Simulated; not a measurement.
# Ti4Ga: a trial structure relaxed, part 2 of 2

Where does this trial cell of Ti4Ga go when cell and atoms are let free?

DFT PBE, scalar-relativistic, plane waves, PAW. The steps go on from the part before.

### 4 Another rough relaxation

The end of the coarse run is made exact in the group found at a tolerance of 0.06 Å and reduced to its primitive cell.

input.yaml

```yaml
crystal:
  lattice:
    - [5.2887297026, 0.0, 0.0]
    - [-2.6443648513, 4.5801742762, 0.0]
    - [0.0, 0.0, 5.0540203442]
  atoms:
    - { symbol: Ti, position: [0.5, 0.0, 0.5] }
    - { symbol: Ti, position: [0.0, 0.5, 0.5] }
    - { symbol: Ti, position: [0.5, 0.5, 0.5] }
    - { symbol: Ti, position: [0.0, 0.0, 0.5] }
    - { symbol: Ga, position: [0.0, 0.0, 0.0] }
basis:
  ecutwfc: 420
kpoints:
  mp_grid: { grid: [6, 6, 4] }
hamiltonian:
  xc: pbe
scf:
  occupations: { method: gaussian, width: 0.1 }
  lower_state_search: "off"
output:
  forces: true
  stress: true
  eigenvalues: true
relax:
  adjacent_minimum: "off"
  f_tol: 0.04
  max_steps: 70
  cell: { stress_tol: 0.4 }
```

Command:

```console
> dft run input.yaml --threads 1 --pin off --max-ram 2560MiB --backend cpu --events-out ev --progress --plain --runs-dir out
```

Log, cut to the lines that bear on the results:

```text
Warning: RAYON_NUM_THREADS=1 ignored (pool sized by the plan → 1); use --threads N
[...]
Pseudopotentials: kind: paw
Pseudopotential: Ti, paw, valence charge 12, recommended cutoff 420 eV (normal), Ti.paw
Pseudopotential: Ga, paw, valence charge 13, recommended cutoff 420 eV (normal), Ga.paw
Functional definition: PBE
[...]
Crystal: 5 atoms, lattice volume = 122.425 Å³
Basis set: ecut = 420 eV, 2387 PW (Γ), exchange–correlation on 72×72×72 points (8 copies of the dense FFT grid, shifted against one another)
Bands: 37, of which v1, the nominal top of the filled ones, is band 31 counted from 1 (30 counted from 0)
Symmetry: 24 space group operations
Space group: P6/mmm (ITA 191), of the structure as read, at distance tolerance 5.0e-5 Å
k-points: 21 of 144
[...]
SCF iter   1: F=—  HF=-13777.031503 eV  |F-HF|=—  |Δ(HF+E_count)|=         —  Δρ=1.08e-2  dr2=1.46e-1  ethr=1.77e-3  ⟨swp⟩=5.6  Hψ=3093  notcnv=0
[...]
        0.205042       0.000000       0.000000
        0.000000       0.205042       0.000000
        0.000000       0.000000      -0.353734
  P = ⅓ Tr σ = 0.0188 GPa (0.188 kbar)
--- Band table (eV; the first three rows and the last of 21) ---
[...]
--- Relaxed structure (2 steps of the walk, 2 accepted, 1 SCFs on fresh bases) ---
  F+E_penalty+E_count = -13777.02931548 eV   max|allowed force component| = 1.809e-29 eV/Å   (the final SCF, on the basis selected at the relaxed cell)
  cell:  # Å, volume = 121.6629 Å³
    - [5.2951712331055765, 0.0, 0.0]
    - [-2.6475856165527882, 4.585752805258001, 0.0]
    - [0.0, 0.0, 5.0103449613751]
  atoms:
    - { symbol: Ti, position: [0.5, -1.1388344529055365e-36, 0.49999999999999994] }
    - { symbol: Ti, position: [-2.7755575615628914e-17, 0.49999999999999994, 0.49999999999999994] }
    - { symbol: Ti, position: [0.5, 0.49999999999999994, 0.49999999999999994] }
    - { symbol: Ti, position: [5.911072277787447e-37, 6.132185515645197e-37, 0.49999999999999994] }
    - { symbol: Ga, position: [-2.1928386108889693e-36, -2.0148609551405645e-36, 0.0] }
```

Run time: 18 s. Hardware: 1 thread of Intel Xeon at 2.70GHz, shared host; peak memory 0.45 GiB.

Relaxation path:

```csv
step,energy from step 1 (eV/cell),largest force component (eV/Å),pressure (GPa),volume (Å³)
1,0.0000,0.0000,-0.19,122.43
2,-0.0051,0.0000,0.02,121.66
3,-0.0050,0.0000,0.02,121.66
```

Step 1 is the start. Step 3 repeats the geometry before it on a plane-wave basis chosen anew for that cell, so its energy need not be comparable with the rows above.

|  | before | after | change |
| --- | --- | --- | --- |
| a (Å) | 5.289 | 5.295 | +0.1 % |
| b (Å) | 5.289 | 5.295 | +0.1 % |
| c (Å) | 5.054 | 5.010 | -0.9 % |
| volume (Å³/atom) | 24.49 | 24.33 | -0.6 % |
| shortest distance (Å) | 2.527 | 2.505 | -0.9 % |
| space group (0.01 Å) | P6/mmm | P6/mmm | same |

The run keeps the 24 symmetry operations of the start, so it could not have lowered the symmetry.

### 5 Spin check on a coarse mesh

input.yaml

```yaml
crystal:
  lattice:
    - [5.2951712331, 0.0, 0.0]
    - [-2.6475856166, 4.5857528053, 0.0]
    - [0.0, 0.0, 5.0103449614]
  atoms:
    - { symbol: Ti, position: [0.5, 0.0, 0.5], spin: 1.0 }
    - { symbol: Ti, position: [0.0, 0.5, 0.5], spin: 1.0 }
    - { symbol: Ti, position: [0.5, 0.5, 0.5], spin: 1.0 }
    - { symbol: Ti, position: [0.0, 0.0, 0.5], spin: 1.0 }
    - { symbol: Ga, position: [0.0, 0.0, 0.0] }
basis:
  ecutwfc: 420
kpoints:
  mp_grid: { grid: [6, 6, 4] }
hamiltonian:
  xc: pbe
scf:
  occupations: { method: gaussian, width: 0.1 }
  lower_state_search: "off"
output:
  forces: true
  stress: true
  eigenvalues: true
  populations: true
magnetization:
  spin_polarized: true
```

Command:

```console
> dft run input.yaml --threads 1 --pin off --max-ram 2560MiB --backend cpu --events-out ev --progress --plain --runs-dir out
```

Log, cut to the lines that bear on the results:

```text
[...]
SCF converged after 22 iterations
Magnetization: 0.0000 μB (30.5000 up, 30.5000 down)
Absolute magnetization: 0.0000 μB (∫|ρ↑−ρ↓|, with the PAW one-centre terms)
Spin contamination: 0.0000 ħ² per cell (⟨S²⟩ above its minimum at these occupations)
Per-site moments (μB) at R_I (Å): [(-4.2248059919309926e-6, 1.0921290668324513), (-4.22480599166863e-6, 1.0921290668324513), (-4.2248059916947364e-6, 1.0921290668324513), (1.5132145337532262e-5, 1.0333836482887502), (7.532824759008817e-7, 1.0333836482887502)]
Free energy (F): -13777.029315 eV
[...]
E sigma→0 (E₀):  -13777.010147 eV
Entropy (-TS):   -0.038337 eV (-7.667 meV/atom)
Fermi energy:    7.968392 eV
[...]
--- Forces (eV/Å), atoms counted from 1 ---
  atom   1  Ti     0.00000000     0.00000000     0.00000000
  atom   2  Ti     0.00000000    -0.00000000     0.00000000
  atom   3  Ti    -0.00000000    -0.00000000     0.00000000
  atom   4  Ti     0.00000000    -0.00000000     0.00000000
  atom   5  Ga    -0.00000000     0.00000000     0.00000000
[...]
--- Stress (GPa, compression-positive) ---
        0.205066       0.000000       0.000000
       -0.000000       0.205066       0.000000
        0.000000       0.000000      -0.353743
  P = ⅓ Tr σ = 0.0188 GPa (0.188 kbar)
--- Band table (eV; the first three rows and the last of 42) ---
[...]
--- Löwdin populations: 5 sites ---
  site symbol       q [e]    m [muB]
     0     Ti     11.6828    -0.0000
     1     Ti     11.6828    -0.0000
     2     Ti     11.6828    -0.0000
     3     Ti     11.7996     0.0000
     4     Ga     13.8575     0.0000
  spilling = 0.004827 (of n_electrons = 61.000000)
```

Wall time 38 s (1 thread of Intel Xeon at 2.70GHz, shared host); peak memory 0.49 GiB.

Site by site:

```csv
atom,Löwdin electrons
Ti1,11.68
Ti2,11.68
Ti3,11.68
Ti4,11.80
Ga5,13.86
```

The Löwdin counts miss 0.29 of the 61 electrons, which the atomic orbitals do not span, so they are no charges.

The same cell is solved with trial moments on Ti. The largest site moment that stays is 0.00 μB and the cell's total 0.00 μB. The workflow keeps spin only above 0.25 μB on a site, so the next run goes without spin.

### 6 Relaxation on the finer mesh

The end of the coarse run is made exact in the group found at a tolerance of 0.06 Å and reduced to its primitive cell.

input.yaml

```yaml
crystal:
  lattice:
    - [5.2951712331, 0.0, 0.0]
    - [-2.6475856166, 4.5857528053, 0.0]
    - [0.0, 0.0, 5.0103449614]
  atoms:
    - { symbol: Ti, position: [0.5, 0.0, 0.5] }
    - { symbol: Ti, position: [0.0, 0.5, 0.5] }
    - { symbol: Ti, position: [0.5, 0.5, 0.5] }
    - { symbol: Ti, position: [0.0, 0.0, 0.5] }
    - { symbol: Ga, position: [0.0, 0.0, 0.0] }
basis:
  ecutwfc: 420
kpoints:
  mp_grid: { grid: [12, 12, 8] }
hamiltonian:
  xc: pbe
scf:
  occupations: { method: gaussian, width: 0.1 }
output:
  forces: true
  stress: true
  eigenvalues: true
relax:
  adjacent_minimum: "off"
  f_tol: 0.01
  max_steps: 80
  cell: { stress_tol: 0.05 }
```

Command:

```console
> dft run input.yaml --threads 1 --pin off --max-ram 2560MiB --backend cpu --events-out ev --progress --plain --runs-dir out
```

Log, cut to the lines that bear on the results:

```text
Warning: RAYON_NUM_THREADS=1 ignored (pool sized by the plan → 1); use --threads N
[...]
[... 4 set-up lines as earlier in the session ...]
[...]
Crystal: 5 atoms, lattice volume = 121.663 Å³
Basis set: ecut = 420 eV, 2387 PW (Γ), exchange–correlation on 72×72×72 points (8 copies of the dense FFT grid, shifted against one another)
Bands: 37, of which v1, the nominal top of the filled ones, is band 31 counted from 1 (30 counted from 0)
[... 2 set-up lines as earlier in the session ...]
k-points: 95 of 1152
[...]
SCF iter   1: F=—  HF=-13777.041350 eV  |F-HF|=—  |Δ(HF+E_count)|=         —  Δρ=1.12e-2  dr2=1.74e-1  ethr=1.77e-3  ⟨swp⟩=5.7  Hψ=14120  notcnv=0
[...]
        0.000000       0.000000      -0.000041
  P = ⅓ Tr σ = -0.0007 GPa (-0.007 kbar)
--- Band table (eV; the first three rows and the last of 95) ---
[...]
--- Relaxed structure (3 steps of the walk, 3 accepted, 1 SCFs on fresh bases) ---
  F+E_penalty+E_count = -13777.03636906 eV   max|allowed force component| = 7.699e-29 eV/Å   (the final SCF, on the basis selected at the relaxed cell)
  cell:  # Å, volume = 121.6178 Å³
    - [5.30359059861584, 2.8913253747339564e-11, 1.0441428018218773e-30]
    - [-2.6517952993329597, 4.593044189659179, 1.656721948181065e-19]
    - [1.1684405082840751e-33, 1.8101168593267192e-19, 4.992596022072683]
  atoms:
    - { symbol: Ti, position: [0.5000000000000001, -3.7528374483674174e-28, 0.49999999999999994] }
    - { symbol: Ti, position: [5.5501298741359005e-17, 0.5, 0.49999999999999994] }
    - { symbol: Ti, position: [0.5000000000000001, 0.5000000000000001, 0.49999999999999994] }
    - { symbol: Ti, position: [1.504632769052528e-36, -6.018531076210112e-36, 0.49999999999999994] }
    - { symbol: Ga, position: [-7.863281495354739e-37, 4.451363189502548e-36, -3.622271631530685e-71] }
```

It took 1.7 min on 1 thread of Intel Xeon at 2.70GHz, shared host; peak memory 0.63 GiB.

Step by step:

```
step  E - E(step 1) (eV/cell)  largest force component (eV/Å)  pressure (GPa)  volume (Å³)
   1                   0.0000                          0.0000            0.03       121.66
   2                  -0.0006                          0.0000            0.01       121.62
   3                  -0.0007                          0.0000            0.00       121.62
   4                  -0.0007                          0.0000            0.00       121.62
```

Step 1 is the start. Step 4 repeats the geometry before it on a plane-wave basis chosen anew for that cell, so its energy need not be comparable with the rows above.

|  | before | after | change |
| --- | --- | --- | --- |
| a (Å) | 5.295 | 5.304 | +0.2 % |
| b (Å) | 5.295 | 5.304 | +0.2 % |
| c (Å) | 5.010 | 4.993 | -0.4 % |
| volume (Å³/atom) | 24.33 | 24.32 | 0.0 % |
| shortest distance (Å) | 2.505 | 2.496 | -0.4 % |
| space group (0.01 Å) | P6/mmm | P6/mmm | same |

The run keeps the 24 symmetry operations of the start, so it could not have lowered the symmetry.

### 7 Outcome

What follows sums up all 2 parts. Changes of volume or cell count from the first structure of part 1.

| quantity | value |
| --- | --- |
| symmetry at the end (tolerance 0.05 Å) | space group P6/mmm (No. 191) |
| conventional cell | a = 5.304 Å, b = 5.304 Å, c = 4.993 Å, α = 90.00°, β = 90.00°, γ = 120.00° |
| volume | 24.32 Å³/atom |
| energy over the elements | +0.93 eV/atom |
| gap on the mesh | none (metal) |

**Reading.** The space group P6/mmm (No. 191) is kept, and the volume per atom shrinks by 10.2 % from the first guess. The formation energy is positive, so the separate elements lie lower. No finished test with a distortion of lower symmetry is shown, so the end may be a saddle point. Other magnetic orders were not searched.
